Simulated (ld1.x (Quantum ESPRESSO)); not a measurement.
# Cu: generating and testing a PAW potential

Task: generate the file, and judge it by its errors in other configurations, its logarithmic derivatives, its ghosts and its cutoff.

Program: ld1.x (Quantum ESPRESSO) 7.5. Reference atom: PBE, scalar-relativistic, spherical and spin-unpolarised. All values are calculated.

## (1) Starting point

Typed settings, in words:

```json
{
  "element": "copper (Cu, Z = 29)",
  "type": "PAW",
  "frozen core": "[Ar]",
  "valence charge": "11",
  "reference configuration": "3d9 4s0 4p0 (charge +2)",
  "partial waves": "4s (bound, empty): rcut 1.80, rcutus 2.15 bohr; 4s channel at 0.2 Ry: rcut 1.80, rcutus 2.15 bohr; 4p (bound, empty): rcut 2.00, rcutus 2.75 bohr; 4p channel at -0.8 Ry: rcut 2.00, rcutus 2.75 bohr; 3d (bound): rcut 1.00, rcutus 1.10 bohr; 3d channel at 1.05 Ry: rcut 1.00, rcutus 1.10 bohr; 4f channel at 0.25 Ry: rcut 2.35, rcutus 2.90 bohr; 4f channel at 1.25 Ry: rcut 2.35, rcutus 2.90 bohr",
  "local potential": "all-electron potential smoothed inside 1.05 bohr (lloc = -1)",
  "core correction": "a·sin(br)/r model core inside 0.65 bohr",
  "augmentation charge": "PSQ, inside the norm-conserving radii"
}
```

An earlier all-electron run gives the scale for the radii.

All-electron outer shells of the reference configuration (PBE, scalar-relativistic, ld1.x):

| shell | level (eV) | outermost node (bohr) | outermost maximum (bohr) |
| --- | --- | --- | --- |
| 3p | -97.62 | 0.26 | 0.62 |
| 3d | -29.63 | – | 0.60 |
| 4s | -22.35 | 0.88 | 1.95 |
| 4p | -15.35 | 0.95 | 2.36 |
| 4f | -3.65 | – | 6.82 |

## (2) The generation run

Cu.in reads:

```
 &input
   title='Cu', zed=29., rel=1, dft='PBE', iswitch=3,
   config='[Ar] 3d9 4s0 4p0 4f-2',
   nld=4, rlderiv=3.15, eminld=-4.0, emaxld=5.0, deld=0.02
 /
 &inputp
   pseudotype=3, lpaw=.true., tm=.true., lloc=-1, rcloc=1.05,
   nlcc=.true., rcore=0.65,
   which_augfun='PSQ', rmatch_augfun_nc=.true.,
   file_pseudopw='Cu.UPF', file_wfcaegen='ae.wfc', file_wfcncgen='nc.wfc', file_beta='beta', file_chi='chi', file_wfcusgen='us.wfc'
 /
8
4S  1  0   0.00   0.00  1.80  2.15  0.0
4S  1  0   0.00   0.20  1.80  2.15  0.0
4P  2  1   0.00   0.00  2.00  2.75  0.0
4P  2  1   0.00  -0.80  2.00  2.75  0.0
3D  3  2   9.00   0.00  1.00  1.10  0.0
3D  3  2   0.00   1.05  1.00  1.10  0.0
4F  4  3  -2.00   0.25  2.35  2.90  0.0
4F  4  3  -2.00   1.25  2.35  2.90  0.0
 &test
   configts(1)='3d9 4s0 4p0'
 /
```

Command:

```
$ ld1.x < Cu.in > Cu.out
```

What the program wrote to Cu.out (without the banner and most projector matrices):

```text
     Program LD1 v.7.5
     --------------------------- All-electron run ----------------------------

     Cu
     scalar relativistic calculation

     atomic number is 29.00
     dft =PBE   lsd =0 sic =0 latt =0  beta=0.20 tr2=1.0E-14
     Exchange-correlation= PBE
                           (   1   4   3   4   0   0   0)
     mesh =1199 r(mesh) = 100.25372 a.u. xmin = -7.00 dx = 0.01250
     1 Ry =  13.60569312 eV, c = 137.03599908

     n l     nl                  e(Ry)          e(Ha)          e(eV)
     1 0     1S 1( 2.00)      -652.4351      -326.2176     -8876.8323
     2 0     2S 1( 2.00)       -79.9819       -39.9910     -1088.2094
     2 1     2P 1( 6.00)       -69.2869       -34.6434      -942.6960
     3 0     3S 1( 2.00)       -10.3108        -5.1554      -140.2860
     3 1     3P 1( 6.00)        -7.1749        -3.5874       -97.6191
     3 2     3D 1( 9.00)        -2.1776        -1.0888       -29.6281
     4 0     4S 1( 0.00)        -1.6424        -0.8212       -22.3464
     4 1     4P 1( 0.00)        -1.1282        -0.5641       -15.3494

     final scf error:  9.6E-15 reached in  32 iterations

     Etot =   -3307.534761 Ry,   -1653.767381 Ha,  -45001.302955 eV

     Ekin =    3356.847454 Ry,    1678.423727 Ha,   45672.236322 eV
     Encl =   -7914.362441 Ry,   -3957.181221 Ha, -107680.386643 eV
     Eh   =    1383.727841 Ry,     691.863921 Ha,   18826.576377 eV
     Exc  =    -133.747615 Ry,     -66.873808 Ha,   -1819.729011 eV

     normalization and overlap integrals

     s(1S/1S) =  1.000000  <r> =   0.0521  <r2> =    0.0037  r(max) =   0.0341
     s(2S/2S) =  1.000000  <r> =   0.2352  <r2> =    0.0653  r(max) =   0.1960
     s(2P/2P) =  1.000000  <r> =   0.2064  <r2> =    0.0523  r(max) =   0.1585
     s(3S/3S) =  1.000000  <r> =   0.7099  <r2> =    0.5824  r(max) =   0.6112
     s(3P/3P) =  1.000000  <r> =   0.7450  <r2> =    0.6554  r(max) =   0.6189
     s(3D/3D) =  1.000000  <r> =   0.9223  <r2> =    1.1163  r(max) =   0.5961
     s(4S/4S) =  1.000000  <r> =   2.2809  <r2> =    5.9155  r(max) =   1.9546
     s(4P/4P) =  1.000000  <r> =   2.7593  <r2> =    8.6928  r(max) =   2.3577

     ------------------------ End of All-electron run ------------------------

     --------------------- Generating PAW atomic setup --------------------

      Generating local potential from pseudized AE potential:
      Matching radius rcloc =   1.0500

      Local pseudo, rcloc= 1.059 Estimated cut-off energy=    21.37 Ry

      Computing core charge for nlcc:

       r > 0.65 : true rho core
       r < 0.65 : rho core = a sin(br)/r    a=  24.15  b=   3.35

      Integrated core pseudo-charge :   9.07
      Wfc-us  4S rcutus= 2.133  Estimated cut-off energy=    10.06 Ry
      Wfc-us  4S rcutus= 2.133  Estimated cut-off energy=    14.21 Ry
      Wfc-us  4P rcutus= 2.739  Estimated cut-off energy=    10.28 Ry
      Wfc-us  4P rcutus= 2.739  Estimated cut-off energy=    11.05 Ry
      Wfc-us  3D rcutus= 1.114  Estimated cut-off energy=    92.88 Ry
      Wfc-us  3D rcutus= 1.114  Estimated cut-off energy=   140.13 Ry
      Wfc-us  4F rcutus= 2.880  Estimated cut-off energy=    17.74 Ry
      Wfc-us  4F rcutus= 2.880  Estimated cut-off energy=    19.31 Ry

     Required augmentation: PSQ   radius:    2.900000

     Q pseudized with Bessel functions
     Expected ecutrho=     488.6128 due to l1=  2   l2=  2

     Estimated PAW energy = -210.550192 Ryd

     The PAW screened D coefficients
     2.31752     2.25789     0.00000     0.00000     0.00000     0.00000
     0.00000     0.00000
     2.25789     2.22582     0.00000     0.00000     0.00000     0.00000
     0.00000     0.00000
     0.00000     0.00000     0.71565     0.53263     0.00000     0.00000
     0.00000     0.00000
     0.00000     0.00000     0.53263     0.39750     0.00000     0.00000
     0.00000     0.00000
     0.00000     0.00000     0.00000     0.00000    -2.90503    -1.79783
     0.00000     0.00000
     0.00000     0.00000     0.00000     0.00000    -1.79783    -1.26912
     0.00000     0.00000
     0.00000     0.00000     0.00000     0.00000     0.00000     0.00000
    -0.00257    -0.00335
     0.00000     0.00000     0.00000     0.00000     0.00000     0.00000
    -0.00335     0.00391

     The PAW descreened D coefficients (US)
     0.94788     0.65794     0.00000     0.00000     0.00000     0.00000
     0.00000     0.00000
     0.65794     0.42055     0.00000     0.00000     0.00000     0.00000
     0.00000     0.00000
     0.00000     0.00000     0.22694     0.15453     0.00000     0.00000
     0.00000     0.00000
     0.00000     0.00000     0.15453     0.10415     0.00000     0.00000
     0.00000     0.00000
     0.00000     0.00000     0.00000     0.00000     5.82459     3.47521
     0.00000     0.00000
     0.00000     0.00000     0.00000     0.00000     3.47521     2.28727
     0.00000     0.00000
     0.00000     0.00000     0.00000     0.00000     0.00000     0.00000
     0.04690     0.07084
     0.00000     0.00000     0.00000     0.00000     0.00000     0.00000
     0.07084     0.11839

     ------------------- End of pseudopotential generation -------------------

     [... the all-electron block is printed once more ...]


     Computing logarithmic derivative in   3.16285
     Computing logarithmic derivative in   3.16285
     Computing the partial wave expansion
     R is outside the sphere for l=    0 j= 0.00
     R is outside the sphere for l=    0 j= 0.00
     R is outside the sphere for l=    1 j= 0.00
     R is outside the sphere for l=    1 j= 0.00
     R is outside the sphere for l=    2 j= 0.00
     R is outside the sphere for l=    2 j= 0.00
     R is outside the sphere for l=    3 j= 0.00
     R is outside the sphere for l=    3 j= 0.00

     ---------------------- Testing the pseudopotential ----------------------

     Cu
     scalar relativistic calculation

     atomic number is 29.00   valence charge is 11.00
     dft = SLA  PW   PBX  PBC   lsd =0 sic =0 latt =0  beta=0.20 tr2=1.0E-14
     mesh =1199 r(mesh) = 100.25372 xmin = -7.00 dx = 0.01250

     n l     nl             e AE (Ry)        e PS (Ry)    De AE-PS (Ry)
     3 2     3D   1( 9.00)       -2.17762       -2.17765        0.00002
     1 0     4S   1( 0.00)       -1.64243       -1.64243        0.00000
     2 1     4P   1( 0.00)       -1.12816       -1.12816        0.00000

     eps = 1.2E-15  iter =  4

     Etot =   -3307.534761 Ry,   -1653.767381 Ha,  -45001.302955 eV
     Etotps =  -210.550265 Ry,    -105.275133 Ha,   -2864.682295 eV

     Ekin =     183.651031 Ry,      91.825516 Ha,    2498.699576 eV
     Encl =    -342.561184 Ry,    -171.280592 Ha,   -4660.782340 eV
     Ehrt =      82.107470 Ry,      41.053735 Ha,    1117.129038 eV
     Ecxc =    -133.747583 Ry,     -66.873791 Ha,   -1819.728569 eV
     (Ecc =     -18.604421 Ry,      -9.302210 Ha,    -253.126040 eV)

     ---------------------- End of pseudopotential test ----------------------
```

Wall time 1.7 s (1 thread of Neoverse-V2, shared host). This counts the later configuration tests of the new file too.

Partial waves on a coarse radial grid (AE all-electron, PS pseudo):

| r (bohr) | 4p AE | 4p PS | 3d AE | 3d PS |
| --- | --- | --- | --- | --- |
| 0.145 | 0.1583 | 0.0087 | 0.2327 | 0.0236 |
| 0.290 | -0.0650 | 0.0344 | 0.6712 | 0.1625 |
| 0.435 | -0.2479 | 0.0753 | 0.9389 | 0.4259 |
| 0.580 | -0.2750 | 0.1290 | 1.0205 | 0.7073 |
| 0.725 | -0.1969 | 0.1922 | 0.9896 | 0.8778 |
| 0.870 | -0.0714 | 0.2613 | 0.9086 | 0.8929 |
| 1.015 | 0.0662 | 0.3324 | 0.8113 | 0.8116 |
| 1.160 | 0.1978 | 0.4019 | 0.7137 | 0.7137 |
| 1.305 | 0.3149 | 0.4665 | 0.6224 | 0.6224 |
| 1.450 | 0.4141 | 0.5239 | 0.5398 | 0.5398 |
| 1.595 | 0.4948 | 0.5721 | 0.4663 | 0.4663 |
| 1.740 | 0.5577 | 0.6103 | 0.4016 | 0.4016 |
| 1.885 | 0.6041 | 0.6382 | 0.3451 | 0.3451 |
| 2.030 | 0.6357 | 0.6562 | 0.2959 | 0.2959 |
| 2.175 | 0.6543 | 0.6653 | 0.2532 | 0.2532 |
| 2.320 | 0.6618 | 0.6666 | 0.2163 | 0.2163 |
| 2.465 | 0.6598 | 0.6612 | 0.1844 | 0.1844 |
| 2.610 | 0.6499 | 0.6500 | 0.1570 | 0.1570 |
| 2.755 | 0.6334 | 0.6334 | 0.1334 | 0.1334 |
| 2.900 | 0.6119 | 0.6119 | 0.1132 | 0.1132 |
| 3.045 | 0.5864 | 0.5864 | 0.0959 | 0.0959 |
| 3.190 | 0.5580 | 0.5580 | 0.0810 | 0.0810 |
| 3.335 | 0.5276 | 0.5276 | 0.0684 | 0.0684 |
| 3.480 | 0.4960 | 0.4960 | 0.0576 | 0.0576 |
| 3.625 | 0.4640 | 0.4640 | 0.0485 | 0.0485 |
| 3.770 | 0.4320 | 0.4320 | 0.0407 | 0.0407 |

[end of part 1 of 2]
